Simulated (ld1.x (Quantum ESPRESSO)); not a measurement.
# Pseudopotential generation for dysprosium: TM, LDA (PW92), part 2 of 2

Aim: build the potential from the settings below, then test how well it stands in for the atom: other configurations, scattering, ghost states and the plane-wave cutoff that it needs.

ld1.x (Quantum ESPRESSO) 7.5; LDA (PW92), scalar-relativistic. Step numbers count through all parts.

## (3) Configuration tests

Contents of Dy.test.in:

```
 &input
   title='Dy', zed=66., rel=1, dft='PW', iswitch=2,
   config='[Xe] 4f10 5d0 6s2 6p0'
 /
 &test
   file_pseudo='Dy.UPF', nconf=10,
   configts(1)='4f10 5s2 5p6 5d0 6s2 6p0',
   configts(2)='4f10 5s2 5p6 5d0 6s1 6p0',
   configts(3)='4f10 5s2 5p6 5d0 6s0 6p0',
   configts(4)='4f9 5s2 5p6 5d0 6s0 6p0',
   configts(5)='4f10 5s2 5p5 5d0 6s2 6p0',
   configts(6)='4f10 5s2 5p6 5d1 6s0 6p0',
   configts(7)='4f11 5s2 5p6 5d0 6s0 6p0',
   configts(8)='4f9 5s2 5p6 5d0 6s2 6p0',
   configts(9)='4f10 5s2 5p6 5d0 6s2 6p0', lsdts(9)=1,
   configts(10)='4f10 5s2 5p6 5d0 6s1 6p0', lsdts(10)=1
 /
```

On the command line:

```bash
$ ld1.x < Dy.test.in > Dy.test.out
```

Dy.test.out, the pseudopotential blocks, each with the warnings that came before it:

```text
     Warning: n=1, l=0 expected 0 nodes, found 1
     Warning: n=2, l=1 expected 0 nodes, found 1
     Warning: n=4, l=3 expected 0 nodes, found 1
     ---------------------- Testing the pseudopotential ----------------------

     Dy
     scalar relativistic calculation

     atomic number is 66.00   valence charge is 20.00
     dft =PW   lsd =0 sic =0 latt =0  beta=0.20 tr2=1.0E-14
     mesh =1265 r(mesh) = 100.51885 xmin = -7.00 dx = 0.01250

     n l     nl             e AE (Ry)        e PS (Ry)    De AE-PS (Ry)
     4 3     4F   1(10.00)       -0.24414       -0.24414       -0.00000
     1 0     5S   1( 2.00)       -3.60642       -3.60642       -0.00000
     2 1     5P   1( 6.00)       -1.87256       -1.87257        0.00000
     3 2     5D   1( 0.00)       -0.09808       -0.09808       -0.00000
     2 0     6S   1( 2.00)       -0.28634       -0.24767       -0.03867  !
     3 1     6P   1( 0.00)       -0.08876       -0.08079       -0.00797  !

     eps = 9.4E-15  iter = 26

     Etot =  -24298.709171 Ry,  -12149.354586 Ha, -330600.780272 eV
     Etotps =  -285.599292 Ry,    -142.799646 Ha,   -3885.776318 eV

     Ekin =     293.478797 Ry,     146.739398 Ha,    3992.982444 eV
     Encl =    -541.626118 Ry,    -270.813059 Ha,   -7369.198746 eV
     Ehrt =     273.201525 Ry,     136.600762 Ha,    3717.096109 eV
     Ecxc =     -28.599896 Ry,     -14.299948 Ha,    -389.121402 eV
     Epseu=    -282.053600 Ry,    -141.026800 Ha,   -3837.534722 eV

     ---------------------- End of pseudopotential test ----------------------

     BEWARE! Errors in PS-KS equations
     ---------------------- Testing the pseudopotential ----------------------

     Dy
     [...]
     n l     nl             e AE (Ry)        e PS (Ry)    De AE-PS (Ry)
     4 3     4F   1(10.00)       -0.72287       -0.69176       -0.03111  !
     1 0     5S   1( 2.00)       -4.09015       -4.05697       -0.03319  !
     2 1     5P   1( 6.00)       -2.35459       -2.32252       -0.03207  !
     3 2     5D   1( 0.00)       -0.52393       -0.50060       -0.02333  !
     2 0     6S   1( 1.00)       -0.66979       -0.60267       -0.06713  !
     3 1     6P   1( 0.00)       -0.40913       -0.38322       -0.02591  !

     eps = 8.4E-15  iter = 16

     Etot =  -24298.235334 Ry,  -12149.117667 Ha, -330594.333387 eV
     Etotps =  -285.177799 Ry,    -142.588900 Ha,   -3880.041622 eV
     dEtot_ae =       0.473837 Ry
     dEtot_ps =       0.421492 Ry,   Delta E=       0.052345 Ry

     [...]
     ---------------------- End of pseudopotential test ----------------------

     ---------------------- Testing the pseudopotential ----------------------

     Dy
     [...]
     n l     nl             e AE (Ry)        e PS (Ry)    De AE-PS (Ry)
     4 3     4F   1(10.00)       -1.27774       -1.21251       -0.06523  !
     1 0     5S   1( 2.00)       -4.65201       -4.58165       -0.07036  !
     2 1     5P   1( 6.00)       -2.91201       -2.84464       -0.06737  !
     3 2     5D   1( 0.00)       -1.00943       -0.95674       -0.05269  !
     2 0     6S   1( 0.00)       -1.06709       -0.95999       -0.10710  !
     3 1     6P   1( 0.00)       -0.73419       -0.67804       -0.05615  !

     eps = 8.4E-15  iter = 10

     Etot =  -24297.362849 Ry,  -12148.681425 Ha, -330582.462622 eV
     Etotps =  -284.389466 Ry,    -142.194733 Ha,   -3869.315797 eV
     dEtot_ae =       1.346322 Ry
     dEtot_ps =       1.209826 Ry,   Delta E=       0.136496 Ry

     [...]
     ---------------------- End of pseudopotential test ----------------------

     BEWARE! Errors in PS-KS equations
     Warning: n=3, l=2 expected 0 nodes, found 1
     ---------------------- Testing the pseudopotential ----------------------

     Dy
     [...]
     n l     nl             e AE (Ry)        e PS (Ry)    De AE-PS (Ry)
     4 3     4F   1( 9.00)       -2.57469       -2.55623       -0.01846  !
     1 0     5S   1( 2.00)       -5.77564       -5.75910       -0.01654  !
     2 1     5P   1( 6.00)       -3.95989       -3.91371       -0.04619  !
     3 2     5D   1( 0.00)       -1.84244       -1.76578       -0.07666  !
     2 0     6S   1( 0.00)       -1.69698       -1.55628       -0.14071  !
     3 1     6P   1( 0.00)       -1.26969       -1.17939       -0.09030  !

     eps = 4.0E-15  iter = 10

     Etot =  -24295.452752 Ry,  -12147.726376 Ha, -330556.474426 eV
     Etotps =  -282.523274 Ry,    -141.261637 Ha,   -3843.924968 eV
     dEtot_ae =       3.256420 Ry
     dEtot_ps =       3.076017 Ry,   Delta E=       0.180402 Ry

     [...]
     ---------------------- End of pseudopotential test ----------------------

     ---------------------- Testing the pseudopotential ----------------------

     Dy
     [...]
     n l     nl             e AE (Ry)        e PS (Ry)    De AE-PS (Ry)
     4 3     4F   1(10.00)       -1.09042       -1.10888        0.01846  !
     1 0     5S   1( 2.00)       -4.45049       -4.45566        0.00517  !
     2 1     5P   1( 5.00)       -2.68028       -2.68507        0.00479
     3 2     5D   1( 0.00)       -0.71943       -0.71086       -0.00858  !
     2 0     6S   1( 2.00)       -0.78011       -0.71017       -0.06994  !
     3 1     6P   1( 0.00)       -0.47927       -0.45265       -0.02662  !

     eps = 6.5E-15  iter = 17

     Etot =  -24296.445593 Ry,  -12148.222797 Ha, -330569.982720 eV
     Etotps =  -283.331271 Ry,    -141.665636 Ha,   -3854.918326 eV
     dEtot_ae =       2.263578 Ry
     dEtot_ps =       2.268021 Ry,   Delta E=      -0.004442 Ry

     [...]
     ---------------------- End of pseudopotential test ----------------------

     BEWARE! Errors in PS-KS equations
     ---------------------- Testing the pseudopotential ----------------------

     Dy
     [...]
     n l     nl             e AE (Ry)        e PS (Ry)    De AE-PS (Ry)
     4 3     4F   1(10.00)       -0.60219       -0.55688       -0.04531  !
     1 0     5S   1( 2.00)       -3.96208       -3.91223       -0.04985  !
     2 1     5P   1( 6.00)       -2.23352       -2.18230       -0.05122  !
     3 2     5D   1( 1.00)       -0.44416       -0.40815       -0.03601  !
     2 0     6S   1( 0.00)       -0.61302       -0.53994       -0.07308  !
     3 1     6P   1( 0.00)       -0.36788       -0.33556       -0.03232  !

     eps = 7.4E-15  iter = 17

     Etot =  -24298.077256 Ry,  -12149.038628 Ha, -330592.182628 eV
     Etotps =  -285.059672 Ry,    -142.529836 Ha,   -3878.434416 eV
     dEtot_ae =       0.631915 Ry
     dEtot_ps =       0.539620 Ry,   Delta E=       0.092295 Ry

     [...]
     ---------------------- End of pseudopotential test ----------------------

     ---------------------- Testing the pseudopotential ----------------------

     Dy
     [...]
     n l     nl             e AE (Ry)        e PS (Ry)    De AE-PS (Ry)
     4 3     4F   1(11.00)       -0.28250       -0.22173       -0.06076  !
     1 0     5S   1( 2.00)       -3.73544       -3.67198       -0.06346  !
     2 1     5P   1( 6.00)       -2.04679       -2.00030       -0.04649  !
     3 2     5D   1( 0.00)       -0.35987       -0.34078       -0.01909  !
     2 0     6S   1( 0.00)       -0.55546       -0.49743       -0.05803  !
     3 1     6P   1( 0.00)       -0.32636       -0.30835       -0.01801  !

     eps = 3.7E-16  iter = 22

     Etot =  -24298.109694 Ry,  -12149.054847 Ha, -330592.623966 eV
     Etotps =  -285.058523 Ry,    -142.529262 Ha,   -3878.418790 eV
     dEtot_ae =       0.599477 Ry
     dEtot_ps =       0.540768 Ry,   Delta E=       0.058709 Ry

     [...]
     ---------------------- End of pseudopotential test ----------------------

     ---------------------- Testing the pseudopotential ----------------------

     Dy
     [...]
     n l     nl             e AE (Ry)        e PS (Ry)    De AE-PS (Ry)
     4 3     4F   1( 9.00)       -1.33845       -1.38122        0.04277  !
     1 0     5S   1( 2.00)       -4.54243       -4.59238        0.04995  !
     2 1     5P   1( 6.00)       -2.74111       -2.76025        0.01914  !
     3 2     5D   1( 0.00)       -0.73306       -0.71759       -0.01547  !
     2 0     6S   1( 2.00)       -0.78381       -0.71495       -0.06885  !
     3 1     6P   1( 0.00)       -0.48127       -0.45300       -0.02826  !

     eps = 2.1E-15  iter = 16

     Etot =  -24297.939898 Ry,  -12148.969949 Ha, -330590.313774 eV
     Etotps =  -284.810675 Ry,    -142.405337 Ha,   -3875.046642 eV
     dEtot_ae =       0.769273 Ry
     dEtot_ps =       0.788617 Ry,   Delta E=      -0.019343 Ry

     [...]
     ---------------------- End of pseudopotential test ----------------------

     BEWARE! Errors in PS-KS equations
     Warning: n=2, l=0 expected 1 nodes, found 5
     Warning: n=3, l=1 expected 1 nodes, found 4
     ---------------------- Testing the pseudopotential ----------------------

     Dy
     [...]
     n l     nl             e AE (Ry)        e PS (Ry)    De AE-PS (Ry)
     4 3     4F   1( 7.00)       -0.33200       -0.29315       -0.03885  !
     1 0     5S   1( 1.00)       -3.66057       -3.14288       -0.51769  !
     2 1     5P   1( 3.00)       -1.91281       -1.09818       -0.81463  !
     3 2     5D   1( 0.00)       -0.10788       -0.10788        0.00000
     2 0     6S   1( 1.00)       -0.29059       -0.00410       -0.28650  !
     3 1     6P   1( 0.00)       -0.09038       -0.09038        0.00000
     4 3     4F   2( 3.00)       -0.12663       -0.00103       -0.12560  !
     1 0     5S   2( 1.00)       -3.53964       -2.53707       -1.00258  !
     2 1     5P   2( 3.00)       -1.82448       -0.73521       -1.08927  !
     3 2     5D   2( 0.00)       -0.08832       -0.08832        0.00000
     2 0     6S   2( 1.00)       -0.28209       -0.00404       -0.27806  !
     3 1     6P   2( 0.00)       -0.08737       -0.08737        0.00000

     eps = 7.6E-15  iter = 43

     Etot =  -24298.915040 Ry,  -12149.457520 Ha, -330603.581251 eV
     Etotps =   -13.243338 Ry,      -6.621669 Ha,    -180.184799 eV
     dEtot_ae =      -0.205868 Ry
     dEtot_ps =     272.355953 Ry,   Delta E=    -272.561821 Ry

     [...]
     ---------------------- End of pseudopotential test ----------------------

     ---------------------- Testing the pseudopotential ----------------------

     Dy
     [...]
     n l     nl             e AE (Ry)        e PS (Ry)    De AE-PS (Ry)
     4 3     4F   1( 7.00)       -0.80631       -0.87875        0.07244  !
     1 0     5S   1( 1.00)       -4.14040       -4.15292        0.01253  !
     2 1     5P   1( 3.00)       -2.39313       -2.38308       -0.01005  !
     3 2     5D   1( 0.00)       -0.54863       -0.52359       -0.02504  !
     2 0     6S   1( 1.00)       -0.69489       -0.62824       -0.06665  !
     3 1     6P   1( 0.00)       -0.42791       -0.40185       -0.02607  !
     4 3     4F   2( 3.00)       -0.59778       -0.43579       -0.16199  !
     1 0     5S   2( 1.00)       -4.01538       -3.92933       -0.08604  !
     2 1     5P   2( 3.00)       -2.29612       -2.24333       -0.05279  !
     3 2     5D   2( 0.00)       -0.48370       -0.46674       -0.01696  !
     2 0     6S   2( 0.00)       -0.62762       -0.56168       -0.06594  !
     3 1     6P   2( 0.00)       -0.37520       -0.35095       -0.02424  !

     eps = 4.1E-15  iter = 27

     Etot =  -24298.460562 Ry,  -12149.230281 Ha, -330597.397772 eV
     Etotps =  -285.633541 Ry,    -142.816771 Ha,   -3886.242309 eV
     dEtot_ae =       0.248609 Ry
     dEtot_ps =      -0.034250 Ry,   Delta E=       0.282859 Ry

     [...]
     ---------------------- End of pseudopotential test ----------------------
```


Energies count from the reference configuration 4f10 5s2 5p6 5d0 6s2 6p0; the error is all-electron less pseudo. Spin-polarised rows fill open shells by Hund's rule and count from the unpolarised reference.

| valence configuration | charge | ΔE all-electron (eV) | error AE − PS (meV) |
| --- | --- | --- | --- |
| 4f10 5s2 5p6 5d0 6s0 6p0 | +2 | 18.318 | +1857 |
| 4f10 5s2 5p5 5d0 6s2 6p0 | +1 | 30.798 | -60 |
| 4f11 5s2 5p6 5d0 6s0 6p0 | +1 | 8.156 | +799 |
| 4f9 5s2 5p6 5d0 6s2 6p0 | +1 | 10.466 | -263 |
| 4f10 5s2 5p6 5d0 6s1 6p0 (spin-polarised) | +1 | 3.382 | +3848 |

## (4) Does it scatter like the atom?

Taken from the files of the generation run. The phase is arctan(r·u′/u) with u = r·R, unwrapped, with energies in Ry. A pole is an energy at which the radial function vanishes at the test radius. The pseudo phase is shifted by a multiple of π to meet the all-electron one at the reference energy. Levels narrower than the energy grid can be missing from the poles. The last column is the largest difference on the grid between −1 and +1 Ry.

```tsv
channel	radius (bohr)	reference (Ry)	poles AE	poles PS	window around the reference with phases within 0.05 rad (Ry)	largest difference near zero (rad)
s	3.92	-3.61	-3.61, 0.52, 4.43	-3.61, 0.73, 4.46	below -0.7	0.452
p	3.92	-1.87	-1.86, 1.29	-1.86, 1.51	below -0.2	0.255
d	3.92	-0.10	0.18, 2.80	0.18, 3.17	below 0.9	0.032
f	3.92	-0.24	-0.24, 1.97	-0.24, 2.34	below 0.5	0.195
```

Phases (rad) along the scan:

```
E (Ry)    s AE    s PS    d AE    d PS
 -6.00   1.462   1.462   1.466   1.466
 -5.48   1.456   1.456   1.461   1.461
 -4.96   1.450   1.450   1.456   1.456
 -4.44   1.442   1.442   1.449   1.449
 -3.92   1.431   1.432   1.441   1.441
 -3.40  -1.719  -1.719   1.431   1.431
 -2.88  -1.736  -1.736   1.419   1.419
 -2.36  -1.759  -1.759   1.402   1.402
 -1.84  -1.795  -1.793   1.379   1.379
 -1.32  -1.861  -1.857   1.340   1.341
 -0.80  -2.053  -2.024   1.259   1.260
 -0.28  -3.664  -3.212   0.777   0.780
  0.24  -4.608  -4.525  -1.622  -1.617
  0.76  -4.772  -4.720  -1.933  -1.901
  1.28  -4.891  -4.826  -3.300  -2.852
  1.80  -5.133  -4.968  -4.455  -4.349
  2.32  -6.695  -5.566  -4.635  -4.586
  2.84  -7.584  -7.423  -4.718  -4.675
  3.36  -7.740  -7.705  -4.783  -4.731
  3.88  -7.808  -7.795  -4.868  -4.781
  4.40  -7.852  -7.848  -5.094  -4.845
  4.92  -7.889  -7.894  -6.904  -4.969
```

## (5) Plane-wave convergence, by spherical Bessel functions

A separate test, outside the generator: the pseudo-atom's Hamiltonian at the reference potential is diagonalised in spherical Bessel functions j_l(qr) that vanish at 20 bohr, with q² up to the cutoff.

All-electron valence levels (Ry): 5s -3.6064, 6s -0.2863, 5p -1.8726, 6p -0.0888, 5d -0.0981, 4f -0.2441. The lowest levels of each channel (Ry) by cutoff; the last column sums, over occupied levels, occupation times the distance from the level at 400 Ry. A positive value at high cutoff is not a bound level.

```
cutoff (Ry)     s #1     s #2     p #1     p #2     d #1     f #1  Σ f·Δε (mRy)
          8  -3.5230  -0.2456  -1.7539  -0.0767  -0.0760   0.0976        4299.8
         18  -3.5974  -0.2475  -1.8658  -0.0806  -0.0980   0.0976        3476.0
         35  -3.6044  -0.2476  -1.8724  -0.0807  -0.0981   0.0976        3422.3
         55  -3.6063  -0.2477  -1.8725  -0.0807  -0.0981   0.0976        3417.6
         90  -3.6064  -0.2477  -1.8726  -0.0807  -0.0981   0.0976        3417.0
        140  -3.6064  -0.2477  -1.8726  -0.0807  -0.0981  -0.1525         916.7
        200  -3.6064  -0.2477  -1.8726  -0.0807  -0.0981  -0.2433           8.6
        230  -3.6064  -0.2477  -1.8726  -0.0807  -0.0981  -0.2436           4.8
        400  -3.6064  -0.2477  -1.8726  -0.0807  -0.0981  -0.2441           0.0
```

The sum stays within 10 mRy from 200 Ry and within 1 mRy only somewhere over 300 Ry. The sum leaves out empty levels, which can need more. Ghost test: no level below the all-electron spectrum of its channel (s, p, d, f tested).

## (6) Results

What follows sums up all 2 parts.

| quantity | value |
| --- | --- |
| cutoffs for 10 and 1 mRy, occupied levels | 200 Ry and over 300 Ry |
| bound ghosts | none found |
| largest miss of a reference level | 526 meV (6s) |
| largest test error (AE − PS), unpolarised tests | +1857 meV, for 4f10 5s2 5p6 5d0 6s0 6p0 (4 tests unsolved) |
| largest phase difference near zero energy, channels read | 0.452 rad |

Already in the reference configuration the 6s level is off by 526 meV; it has no partial wave or projector of its own. The worst unpolarised test, 4f10 5s2 5p6 5d0 6s0 6p0, is off by 1857 meV on 18.3 eV; by total energies transferability rates as poor. Of the tests 4 gave no usable energy difference, which is a warning in itself. It counts as very hard, with 200 Ry needed at the looser tolerance. The tighter tolerance needs over 300 Ry, and converged work needs a cutoff nearer that. The slowest occupied level is 4f: taken alone it needs 200 Ry to come within 1 mRy, against 40 Ry for 5s. The Bessel-basis test finds no level below the valence levels. Near zero energy the largest phase difference among the channels read is 0.45 rad, in the s channel. All of this concerns the isolated atom, not yet a solid.

Run time: the calculation behind this needed 3.3 s (wall time) on one thread (processor not recorded).
